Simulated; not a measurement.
# BeTeO3: what a guessed cell relaxes into, part 3 of 3

The task: take a trial cell of BeTeO3 to zero force and stress.

DFT PBE, scalar-relativistic, plane waves, PAW.

## 4. Final relaxation

The end of the coarse run is made exact in the group found at a tolerance of 0.06 Å and reduced to its primitive cell.

input.yaml

```yaml
crystal:
  lattice:
    - [3.7734478415, 0.0, 0.0]
    - [-1.8867239208, 3.2679016906, 0.0]
    - [0.0, 0.0, 6.0781792813]
  atoms:
    - { symbol: Be, position: [0.0, 0.0, 0.0] }
    - { symbol: Te, position: [0.0, 0.0, 0.5] }
    - { symbol: O, position: [0.5, 0.0, 0.0] }
    - { symbol: O, position: [0.0, 0.5, 0.0] }
    - { symbol: O, position: [0.5, 0.5, 0.0] }
basis:
  ecutwfc: 420
kpoints:
  mp_grid: { grid: [12, 12, 6] }
hamiltonian:
  xc: pbe
scf:
  occupations: { method: gaussian, width: 0.1 }
output:
  forces: true
  stress: true
  eigenvalues: true
relax:
  adjacent_minimum: "off"
  f_tol: 0.01
  max_steps: 80
  cell: { stress_tol: 0.05 }
```

Run with:

```console
$ dft run input.yaml --threads 1 --pin off --max-ram 2560MiB --backend cpu --events-out ev --progress --plain --runs-dir out
```

Log:

```text
Warning: RAYON_NUM_THREADS=1 ignored (pool sized by the plan → 1); use --threads N
Engine: dft, aarch64-unknown-linux-gnu
Pseudopotentials: kind: paw
Pseudopotential: Be, paw, valence charge 2, recommended cutoff 420 eV (normal), Be.paw
Pseudopotential: Te, paw, valence charge 16, recommended cutoff 420 eV (normal), Te.paw
Pseudopotential: O, paw, valence charge 6, recommended cutoff 420 eV (normal), O.paw
Functional definition: PBE
  parameter kappa = 0.804
  parameter beta = 0.06672455060314922
  exchange = pbe_x(kappa = kappa, mu = beta*pi^2/3)
  correlation = pbe_c(beta = beta)
Crystal: 5 atoms, lattice volume = 74.952 Å³
Basis set: ecut = 420 eV, 1461 PW (Γ), exchange–correlation on 54×54×90 points (8 copies of the dense FFT grid, shifted against one another)
Bands: 23, of which v1, the nominal top of the filled ones, is band 18 counted from 1 (17 counted from 0)
Symmetry: 24 space group operations
Space group: P6/mmm (ITA 191), of the structure as read, at distance tolerance 4.2e-5 Å
k-points: 76 of 864
Non-local potential: Be, projectors of the file, l = 0: 2, l = 1: 2, l = 2: 1
Non-local potential: Te, projectors of the file, l = 0: 2, l = 1: 2, l = 2: 2, l = 3: 2
Non-local potential: O, projectors of the file, l = 0: 2, l = 1: 2, l = 2: 1
PAW form: soft (Blöchl's): semilocal exchange-correlation on the pseudo side does not see the compensation charge
PAW one-centre angular grid: Be, 110 points (default); XC on 64 Gauss nodes
PAW one-centre angular grid: Te, 590 points (default); XC on 64 Gauss nodes
PAW one-centre angular grid: O, 110 points (default); XC on 64 Gauss nodes
Initial density: superposition of atomic densities (neutral atoms: chi_scale 0, normalization atom), corrected by the library's trained network
Initial wavefunctions: pseudopotential atomic-orbital guess
Functional: x = pbe(κ = 0.804, μ = 0.2195149727645171), c = pbe(β = 0.06672455060314922)
SCF iter   1: F=—  HF=-8765.052648 eV  |F-HF|=—  |Δ(HF+E_count)|=         —  Δρ=5.47e-3  dr2=5.32e-2  ethr=1.77e-3  ⟨swp⟩=6.3  Hψ=8856  notcnv=0
preconditioner: auto → LDOS  [metal: Δε(μ)=0.053 eV  Ē_g=10.689 eV  σ=0.100 eV  W_gap=0.29  n_scr=22 (ndim 8)  ℏωp=21.9 eV  f_vac=0.011  D(μ)=2.97/eV (n_scr^D=22)  β→1.0]
SCF iter   2: F=—  HF=-8765.047741 eV  |F-HF|=—  |Δ(HF+E_count)|=   4.91e-3  Δρ=2.31e-3  dr2=9.57e-3  ethr=1.48e-4  ⟨swp⟩=1.1  Hψ=2364  notcnv=0  defer=9
preconditioner: auto → Kerker (q_TF=auto, 2.414 Å⁻¹)  [metal: Δε(μ)=0.021 eV  Ē_g=10.682 eV  σ=0.100 eV  W_gap=0.12  n_scr=22 (ndim 8)  ℏωp=21.9 eV  f_vac=0.009  D(μ)=2.85/eV (n_scr^D=22)  β→0.5]
SCF iter   3: F=—  HF=-8765.047474 eV  |F-HF|=—  |Δ(HF+E_count)|=   2.67e-4  Δρ=1.76e-3  dr2=3.48e-3  ethr=2.66e-5  ⟨swp⟩=1.9  Hψ=1837  notcnv=0  defer=9
SCF iter   4: F=—  HF=-8765.047168 eV  |F-HF|=—  |Δ(HF+E_count)|=   3.06e-4  Δρ=6.35e-4  dr2=4.25e-4  ethr=9.65e-6  ⟨swp⟩=1.0  Hψ=1706  notcnv=0  defer=9
SCF iter   5: F=—  HF=-8765.047134 eV  |F-HF|=—  |Δ(HF+E_count)|=   3.37e-5  Δρ=1.72e-4  dr2=3.41e-5  ethr=1.18e-6  ⟨swp⟩=1.0  Hψ=1707  notcnv=0  defer=9
SCF iter   6: F=—  HF=-8765.047100 eV  |F-HF|=—  |Δ(HF+E_count)|=   3.41e-5  Δρ=3.07e-5  dr2=1.52e-6  ethr=9.46e-8  ⟨swp⟩=2.0  Hψ=2426  notcnv=0  defer=9
SCF iter   7: F=-8765.047100 eV  HF=-8765.047100 eV  |F-HF|=4.67e-8  |Δ(HF+E_count)|=   1.94e-7  Δρ=8.90e-6  dr2=8.17e-8  ethr=2.78e-10  ⟨swp⟩=5.2  Hψ=8607  notcnv=0
SCF 1 converged in 7 iterations: F = -8765.047100 eV  dr2 = 8.17e-8
relax step   1: F+E_penalty+E_count = -8765.04710040 eV  Δ(F+E_penalty+E_count) = +0.000e0 eV  max|allowed force component| = 9.256e-30 eV/Å  Δτ_max = 0.0000 Å  P = -0.007 GPa  Ω = 74.952 Å³  (7 SCF iters, dr2 threshold 1.00e-7 eV, accepted)
Crystal: 5 atoms, lattice volume = 75.085 Å³
Basis set: ecut = 420 eV, 1473 PW (Γ), exchange–correlation on 54×54×90 points (8 copies of the dense FFT grid, shifted against one another)
Initial density: handed on by an earlier stage of this run
Initial wavefunctions: those handed on with the density
iter 1 solved again at ethr=3.17e-7 eV; its pass at ethr=3.10e-3 eV (dr2=1.14e-4 eV) is discarded
SCF iter   1: F=—  HF=-8765.046716 eV  |F-HF|=—  |Δ(HF+E_count)|=         —  Δρ=3.68e-4  dr2=1.19e-4  ethr=3.17e-7  ⟨swp⟩=2.0  Hψ=9053  notcnv=0
preconditioner: auto → Kerker (q_TF=auto, 2.414 Å⁻¹)  [metal: Δε(μ)=0.009 eV  Ē_g=10.674 eV  σ=0.100 eV  W_gap=0.05  n_scr=22 (ndim 8)  ℏωp=21.9 eV  f_vac=0.009  D(μ)=2.86/eV (n_scr^D=22)]
SCF iter   2: F=—  HF=-8765.046705 eV  |F-HF|=—  |Δ(HF+E_count)|=   1.12e-5  Δρ=1.44e-4  dr2=1.85e-5  ethr=3.17e-7  ⟨swp⟩=1.0  Hψ=1748  notcnv=0
SCF iter   3: F=—  HF=-8765.046659 eV  |F-HF|=—  |Δ(HF+E_count)|=   4.52e-5  Δρ=3.71e-5  dr2=1.47e-6  ethr=5.14e-8  ⟨swp⟩=1.1  Hψ=1752  notcnv=0
SCF iter   4: F=—  HF=-8765.046659 eV  |F-HF|=—  |Δ(HF+E_count)|=   1.37e-7  Δρ=1.20e-5  dr2=2.75e-7  ethr=4.09e-9  ⟨swp⟩=2.1  Hψ=2332  notcnv=0
iter 5 did not close the SCF: its close was put off for the readings that it lacked (scf_convergence_deferred on its scf_iter line)
SCF iter   5: F=-8765.046659 eV  HF=-8765.046659 eV  |F-HF|=3.93e-9  |Δ(HF+E_count)|=   7.67e-9  Δρ=2.98e-6  dr2=1.27e-8  ethr=7.65e-10  ⟨swp⟩=2.0  Hψ=2679  notcnv=0
SCF iter   6: F=-8765.046659 eV  HF=-8765.046659 eV  |F-HF|=4.64e-10  |Δ(HF+E_count)|=   1.10e-9  Δρ=1.18e-6  dr2=1.11e-9  ethr=3.52e-11  ⟨swp⟩=3.2  Hψ=7152  notcnv=0
SCF 2 converged in 6 iterations: F = -8765.046659 eV  dr2 = 1.11e-9
relax step   2: F+E_penalty+E_count = -8765.04665920 eV  Δ(F+E_penalty+E_count) = +4.412e-4 eV  max|allowed force component| = 4.220e-30 eV/Å  Δτ_max = 0.0000 Å  P = -0.040 GPa  Ω = 75.085 Å³  energy of the carried Pulay correction = -5.670e-4 eV  (6 SCF iters, dr2 threshold 5.86e-8 eV, accepted)
Crystal: 5 atoms, lattice volume = 75.201 Å³
iter 1 solved again at ethr=2.43e-7 eV; its pass at ethr=3.10e-3 eV (dr2=8.73e-5 eV) is discarded
SCF iter   1: F=—  HF=-8765.046200 eV  |F-HF|=—  |Δ(HF+E_count)|=         —  Δρ=4.25e-4  dr2=9.10e-5  ethr=2.43e-7  ⟨swp⟩=2.0  Hψ=9062  notcnv=0
preconditioner: auto → Kerker (q_TF=auto, 2.413 Å⁻¹)  [metal: Δε(μ)=0.008 eV  Ē_g=10.678 eV  σ=0.100 eV  W_gap=0.04  n_scr=22 (ndim 8)  ℏωp=21.8 eV  f_vac=0.009  D(μ)=2.85/eV (n_scr^D=22)]
SCF iter   2: F=—  HF=-8765.046143 eV  |F-HF|=—  |Δ(HF+E_count)|=   5.75e-5  Δρ=1.83e-4  dr2=2.40e-5  ethr=2.43e-7  ⟨swp⟩=2.4  Hψ=2547  notcnv=0
SCF iter   3: F=—  HF=-8765.046136 eV  |F-HF|=—  |Δ(HF+E_count)|=   7.02e-6  Δρ=4.87e-5  dr2=6.94e-6  ethr=6.66e-8  ⟨swp⟩=2.4  Hψ=2517  notcnv=0
SCF iter   4: F=—  HF=-8765.046135 eV  |F-HF|=—  |Δ(HF+E_count)|=   9.33e-7  Δρ=1.19e-5  dr2=2.74e-7  ethr=1.93e-8  ⟨swp⟩=1.5  Hψ=1950  notcnv=0
iter 5 did not close the SCF: its close was put off for the readings that it lacked (scf_convergence_deferred on its scf_iter line)
SCF iter   5: F=-8765.046135 eV  HF=-8765.046135 eV  |F-HF|=2.85e-9  |Δ(HF+E_count)|=   1.17e-8  Δρ=3.73e-6  dr2=1.44e-8  ethr=7.62e-10  ⟨swp⟩=2.0  Hψ=2435  notcnv=0
SCF iter   6: F=-8765.046135 eV  HF=-8765.046135 eV  |F-HF|=1.53e-10  |Δ(HF+E_count)|=   5.98e-9  Δρ=1.41e-6  dr2=2.33e-9  ethr=3.99e-11  ⟨swp⟩=3.6  Hψ=7140  notcnv=0
SCF 3 converged in 6 iterations: F = -8765.046135 eV  dr2 = 2.33e-9
relax step   3: F+E_penalty+E_count = -8765.04613472 eV  Δ(F+E_penalty+E_count) = +5.245e-4 eV  max|allowed force component| = 6.929e-30 eV/Å  Δτ_max = 0.0000 Å  P = +0.001 GPa  Ω = 75.201 Å³  energy of the carried Pulay correction = -1.165e-3 eV  (6 SCF iters, dr2 threshold 2.42e-8 eV, accepted)
Initial wavefunctions: pseudopotential atomic-orbital guess (no wavefunctions were taken with the density)
iter 1 solved again at ethr=2.68e-7 eV; its pass at ethr=3.10e-3 eV (dr2=9.64e-5 eV) is discarded
SCF iter   1: F=—  HF=-8765.047280 eV  |F-HF|=—  |Δ(HF+E_count)|=         —  Δρ=1.21e-4  dr2=4.80e-7  ethr=2.68e-7  ⟨swp⟩=3.0  Hψ=12902  notcnv=0
preconditioner: auto → Kerker (q_TF=auto, 2.413 Å⁻¹)  [metal: Δε(μ)=0.007 eV  Ē_g=10.677 eV  σ=0.100 eV  W_gap=0.04  n_scr=22 (ndim 8)  ℏωp=21.8 eV  f_vac=0.009  D(μ)=2.85/eV (n_scr^D=22)]
SCF iter   2: F=—  HF=-8765.047373 eV  |F-HF|=—  |Δ(HF+E_count)|=   9.30e-5  Δρ=6.07e-5  dr2=1.02e-7  ethr=1.33e-9  ⟨swp⟩=2.1  Hψ=2847  notcnv=0
SCF iter   3: F=—  HF=-8765.047417 eV  |F-HF|=—  |Δ(HF+E_count)|=   4.43e-5  Δρ=7.10e-6  dr2=4.23e-9  ethr=2.84e-10  ⟨swp⟩=2.3  Hψ=2574  notcnv=0
SCF iter   4: F=—  HF=-8765.047418 eV  |F-HF|=—  |Δ(HF+E_count)|=   5.57e-7  Δρ=4.06e-7  dr2=1.72e-10  ethr=1.18e-11  ⟨swp⟩=2.1  Hψ=2441  notcnv=0
iter 5 did not close the SCF: its close was put off for the readings that it lacked (scf_convergence_deferred on its scf_iter line)
SCF iter   5: F=-8765.047418 eV  HF=-8765.047418 eV  |F-HF|=5.46e-12  |Δ(HF+E_count)|=  9.73e-10  Δρ=1.14e-7  dr2=1.55e-11  ethr=1.00e-12  ⟨swp⟩=1.1  Hψ=1753  notcnv=0
SCF iter   6: F=-8765.047418 eV  HF=-8765.047418 eV  |F-HF|=3.64e-12  |Δ(HF+E_count)|=  1.82e-12  Δρ=3.07e-8  dr2=8.73e-13  ethr=1.00e-12  ⟨swp⟩=3.5  Hψ=6261  notcnv=0
SCF 4 converged in 6 iterations: F = -8765.047418 eV  dr2 = 8.73e-13
relax step   4: F+E_penalty+E_count = -8765.04741755 eV  Δ(F+E_penalty+E_count) = -1.283e-3 eV  max|allowed force component| = 6.416e-30 eV/Å  Δτ_max = 0.0000 Å  P = +0.027 GPa  Ω = 75.201 Å³  stress off target by 5.91e-2 GPa  SCF on the basis re-selected at this cell (its energy is not comparable with the rows above)  (6 SCF iters)
basis re-selected at this cell: Δ(F+E_penalty+E_count) = -1.283e-3 eV, ΔP = +0.026 GPa vs the last step (what re-selecting the basis moved, of the pressure what is left beyond the Pulay correction that the steps carried, after the strain that the cell walked since its last selection, with what the two solves' SCF thresholds leave and, on support functions, any second-order correction that the steps lacked; it is no measure of the basis error at this ecutwfc). This SCF's stress stands 5.91e-2 GPa from its target on what of the cell is left free (relax.cell.stress_tol is 5.00e-2 GPa) and its largest allowed force component is 6.42e-30 eV/Å (relax.f_tol is 1.00e-2 eV/Å): not within both, so this SCF does not close the relaxation
Crystal: 5 atoms, lattice volume = 75.322 Å³
iter 1 solved again at ethr=3.00e-7 eV; its pass at ethr=3.10e-3 eV (dr2=1.08e-4 eV) is discarded
SCF iter   1: F=—  HF=-8765.047006 eV  |F-HF|=—  |Δ(HF+E_count)|=         —  Δρ=3.26e-4  dr2=1.12e-4  ethr=3.00e-7  ⟨swp⟩=2.0  Hψ=9060  notcnv=0
preconditioner: auto → Kerker (q_TF=auto, 2.412 Å⁻¹)  [metal: Δε(μ)=0.009 eV  Ē_g=10.676 eV  σ=0.100 eV  W_gap=0.05  n_scr=22 (ndim 8)  ℏωp=21.8 eV  f_vac=0.009  D(μ)=2.85/eV (n_scr^D=22)]
SCF iter   2: F=—  HF=-8765.046997 eV  |F-HF|=—  |Δ(HF+E_count)|=   9.41e-6  Δρ=1.25e-4  dr2=1.82e-5  ethr=3.00e-7  ⟨swp⟩=1.0  Hψ=1748  notcnv=0
SCF iter   3: F=—  HF=-8765.046948 eV  |F-HF|=—  |Δ(HF+E_count)|=   4.91e-5  Δρ=3.08e-5  dr2=8.68e-7  ethr=5.04e-8  ⟨swp⟩=1.0  Hψ=1748  notcnv=0
SCF iter   4: F=—  HF=-8765.046947 eV  |F-HF|=—  |Δ(HF+E_count)|=   1.01e-6  Δρ=9.01e-6  dr2=1.40e-7  ethr=2.41e-9  ⟨swp⟩=2.1  Hψ=2290  notcnv=0
SCF iter   5: F=—  HF=-8765.046947 eV  |F-HF|=—  |Δ(HF+E_count)|=   3.93e-9  Δρ=2.31e-6  dr2=1.17e-8  ethr=3.90e-10  ⟨swp⟩=2.1  Hψ=2771  notcnv=0
SCF iter   6: F=-8765.046947 eV  HF=-8765.046947 eV  |F-HF|=1.16e-10  |Δ(HF+E_count)|=  2.18e-10  Δρ=8.78e-7  dr2=7.94e-10  ethr=2.43e-11  ⟨swp⟩=5.2  Hψ=6767  notcnv=0
SCF 5 converged in 6 iterations: F = -8765.046947 eV  dr2 = 7.94e-10
relax step   5: F+E_penalty+E_count = -8765.04694693 eV  Δ(F+E_penalty+E_count) = +4.706e-4 eV  max|allowed force component| = 2.336e-29 eV/Å  Δτ_max = 0.0000 Å  P = -0.008 GPa  Ω = 75.322 Å³  energy of the carried Pulay correction = -4.949e-4 eV  (6 SCF iters, dr2 threshold 8.74e-9 eV, accepted)
iter 1 solved again at ethr=2.64e-7 eV; its pass at ethr=3.10e-3 eV (dr2=9.51e-5 eV) is discarded
SCF iter   1: F=—  HF=-8765.047339 eV  |F-HF|=—  |Δ(HF+E_count)|=         —  Δρ=9.04e-5  dr2=1.64e-7  ethr=2.64e-7  ⟨swp⟩=3.0  Hψ=12912  notcnv=0
preconditioner: auto → Kerker (q_TF=auto, 2.412 Å⁻¹)  [metal: Δε(μ)=0.007 eV  Ē_g=10.675 eV  σ=0.100 eV  W_gap=0.04  n_scr=22 (ndim 8)  ℏωp=21.8 eV  f_vac=0.009  D(μ)=2.85/eV (n_scr^D=22)]
SCF iter   2: F=—  HF=-8765.047385 eV  |F-HF|=—  |Δ(HF+E_count)|=   4.57e-5  Δρ=4.57e-5  dr2=3.90e-8  ethr=4.57e-10  ⟨swp⟩=2.8  Hψ=3231  notcnv=0
SCF iter   3: F=—  HF=-8765.047415 eV  |F-HF|=—  |Δ(HF+E_count)|=   3.01e-5  Δρ=3.79e-6  dr2=6.01e-10  ethr=1.08e-10  ⟨swp⟩=2.0  Hψ=2585  notcnv=0
SCF iter   4: F=—  HF=-8765.047415 eV  |F-HF|=—  |Δ(HF+E_count)|=   2.02e-7  Δρ=2.62e-7  dr2=8.07e-11  ethr=1.67e-12  ⟨swp⟩=2.0  Hψ=2734  notcnv=0
iter 5 did not close the SCF: its close was put off for the readings that it lacked (scf_convergence_deferred on its scf_iter line)
SCF iter   5: F=-8765.047415 eV  HF=-8765.047415 eV  |F-HF|=1.82e-12  |Δ(HF+E_count)|=  1.76e-10  Δρ=7.40e-8  dr2=7.21e-12  ethr=1.00e-12  ⟨swp⟩=1.4  Hψ=1777  notcnv=0
SCF iter   6: F=-8765.047415 eV  HF=-8765.047415 eV  |F-HF|=3.64e-12  |Δ(HF+E_count)|=    0.00e0  Δρ=2.03e-8  dr2=3.59e-13  ethr=1.00e-12  ⟨swp⟩=3.3  Hψ=6169  notcnv=0
SCF 6 converged in 6 iterations: F = -8765.047415 eV  dr2 = 3.59e-13
relax step   6: F+E_penalty+E_count = -8765.04741502 eV  Δ(F+E_penalty+E_count) = -4.681e-4 eV  max|allowed force component| = 1.273e-29 eV/Å  Δτ_max = 0.0000 Å  P = -0.003 GPa  Ω = 75.322 Å³  stress off target by 1.63e-2 GPa  SCF on the basis re-selected at this cell (its energy is not comparable with the rows above)  (6 SCF iters)
basis re-selected at this cell: Δ(F+E_penalty+E_count) = -4.681e-4 eV, ΔP = +0.004 GPa vs the last step (what re-selecting the basis moved, of the pressure what is left beyond the Pulay correction that the steps carried, after the strain that the cell walked since its last selection, with what the two solves' SCF thresholds leave and, on support functions, any second-order correction that the steps lacked; it is no measure of the basis error at this ecutwfc). This SCF's stress stands 1.63e-2 GPa from its target on what of the cell is left free (relax.cell.stress_tol is 5.00e-2 GPa) and its largest allowed force component is 1.27e-29 eV/Å (relax.f_tol is 1.00e-2 eV/Å): within both
SCF converged after 6 iterations
Free energy (F): -8765.047415 eV
Harris-Foulkes:  -8765.047415 eV  (|F-HF|=3.64e-12)
Internal energy: -8765.033189 eV  (E = F + TS)
E sigma→0 (E₀):  -8765.040302 eV
Entropy (-TS):   -0.014226 eV (-2.845 meV/atom)
Fermi energy:    5.351077 eV
--- Per-component energies (eV) ---
  E_band       = -359.063311
  E_kinetic    = 711.038302
  E_local      = -2536.036830  (includes V_loc(G=0)·N_el)
  E_nonlocal   = -162.158030
  E_hartree    = 1255.358760
  E_xc         = -359.915987
  E_vxc        = -400.108209  (∫ρ·V_xc dr)
  E_paw        = -5190.848928  (= ΣΔE_a)
  E_vpaw       = -482.522378  (= ΣTr[D̂ρ^β])
  E_aug_tail   = 0.006299  (compensation charges beyond the density's cutoff)
  E_ewald      = -2482.476775
  E_smearing   = -0.014226  (= −TS)
  E_closure    = 0.000000  (closes the sum)
  Σ components = -8765.047415   (vs F -8765.047415, Δ=0.00e0)
--- Forces (eV/Å), atoms counted from 1 ---
  atom   1  Be     0.00000000     0.00000000     0.00000000
  atom   2  Te    -0.00000000     0.00000000     0.00000000
  atom   3  O      0.00000000     0.00000000     0.00000000
  atom   4  O     -0.00000000    -0.00000000     0.00000000
  atom   5  O      0.00000000    -0.00000000     0.00000000
  max |Σ_I F_I| component: 2.05e-29 eV/Å
--- Stress (GPa, compression-positive) ---
       -0.013082      -0.000000       0.000000
       -0.000000      -0.013082       0.000000
        0.000000       0.000000       0.016323
  P = ⅓ Tr σ = -0.0033 GPa (-0.033 kbar)
--- Band table (eV; the first three rows and the last of 76) ---
  k-point 0: bands = ["-31.2746", "-31.2746", "-31.0816", "-31.0816", "-31.0247", "-16.4503", "-10.2252", "-10.2252", "-5.4148", "-3.3501", "-1.9919", "-1.9919", "-0.5209", "4.6966", "4.6966", "4.7529", "6.9999", "7.1680", "7.1680", "8.6102", "8.6102", "9.3005", "12.7578"]
  k-point 1: bands = ["-31.2746", "-31.2746", "-31.0816", "-31.0816", "-31.0247", "-16.4500", "-10.2252", "-10.2252", "-5.4412", "-3.3497", "-1.9910", "-1.9910", "-0.3759", "4.4264", "4.6956", "4.6956", "7.0003", "7.1581", "7.1581", "8.6093", "8.6093", "9.6577", "12.8296"]
  k-point 2: bands = ["-31.2746", "-31.2746", "-31.0816", "-31.0816", "-31.0247", "-16.4495", "-10.2252", "-10.2252", "-5.4923", "-3.3497", "-1.9897", "-1.9897", "-0.0470", "3.8020", "4.6928", "4.6928", "7.0000", "7.1385", "7.1385", "8.6076", "8.6076", "10.4515", "12.2856"]
  k-point 75: bands = ["-31.2700", "-31.2700", "-31.0834", "-31.0834", "-31.0199", "-14.2199", "-14.2199", "-10.9888", "-4.1604", "-0.4064", "0.5303", "0.5303", "1.9013", "1.9013", "3.9424", "3.9424", "4.1528", "4.7614", "4.7614", "5.1692", "6.9228", "10.6259", "12.6454"]
--- Relaxed structure (4 steps of the walk, 4 accepted, 2 SCFs on fresh bases) ---
  F+E_penalty+E_count = -8765.04741502 eV   max|allowed force component| = 1.273e-29 eV/Å   (the final SCF, on the basis selected at the relaxed cell)
  cell:  # Å, volume = 75.3220 Å³
    - [3.7705237247125756, 2.8845112539643954e-11, 0.0]
    - [-1.8852618623812682, 3.265369331158591, 0.0]
    - [0.0, 0.0, 6.117696622274914]
  atoms:
    - { symbol: Be, position: [-1.1756646247645147e-37, 3.0695186321737803e-38, 0.0] }
    - { symbol: Te, position: [2.7163290460491433e-37, 1.872406365560256e-36, 0.49999999999999994] }
    - { symbol: O, position: [0.49999999999999994, 8.077935669463161e-28, 0.0] }
    - { symbol: O, position: [-5.551115123125783e-17, 0.49999999999999994, 0.0] }
    - { symbol: O, position: [0.4999999999999999, 0.49999999999999994, 0.0] }
```

Wall time 48 s (1 thread of Arm Neoverse V1, shared host); peak memory 0.41 GiB.

The steps of the relaxation:

```csv
step,energy from step 1 (eV/cell),largest force component (eV/Å),pressure (GPa),volume (Å³)
1,0.0000,0.0000,-0.01,74.95
2,0.0004,0.0000,-0.04,75.09
3,0.0010,0.0000,0.00,75.20
4,-0.0003,0.0000,0.03,75.20
5,0.0002,0.0000,-0.01,75.32
6,-0.0003,0.0000,0.00,75.32
```

Step 1 is the start. Steps 4, 6 each repeat the geometry before them on a plane-wave basis chosen anew, so the energy can jump there without any move.

|  | before | after | change |
| --- | --- | --- | --- |
| a (Å) | 3.773 | 3.771 | -0.1 % |
| b (Å) | 3.773 | 3.771 | -0.1 % |
| c (Å) | 6.078 | 6.118 | +0.7 % |
| volume (Å³/atom) | 14.99 | 15.06 | +0.5 % |
| shortest distance (Å) | 1.887 | 1.885 | -0.1 % |
| space group (0.01 Å) | P6/mmm | P6/mmm | same |

Forces and stress were held to the start's 24 operations: a distortion of lower symmetry was not tested.

## 5. Summary of results

What follows sums up all 3 parts. Changes of volume or cell count from the first structure of part 1.

| quantity | value |
| --- | --- |
| symmetry at the end (tolerance 0.05 Å) | space group P6/mmm (No. 191) |
| conventional cell | a = 3.771 Å, b = 3.771 Å, c = 6.118 Å, α = 90.00°, β = 90.00°, γ = 120.00° |
| volume | 15.06 Å³/atom |
| energy over the elements (uncorrected; H, N, O, F and Cl as molecules) | +0.52 eV/atom |
| gap on the mesh | none (metal) |

The space group P6/mmm (No. 191) is kept, and the volume per atom grows by 1.7 % from the first guess. With a positive formation energy it can't be a ground state. No finished test with a distortion of lower symmetry is shown, so the end may be a saddle point. The runs treat Te without spin-orbit coupling.
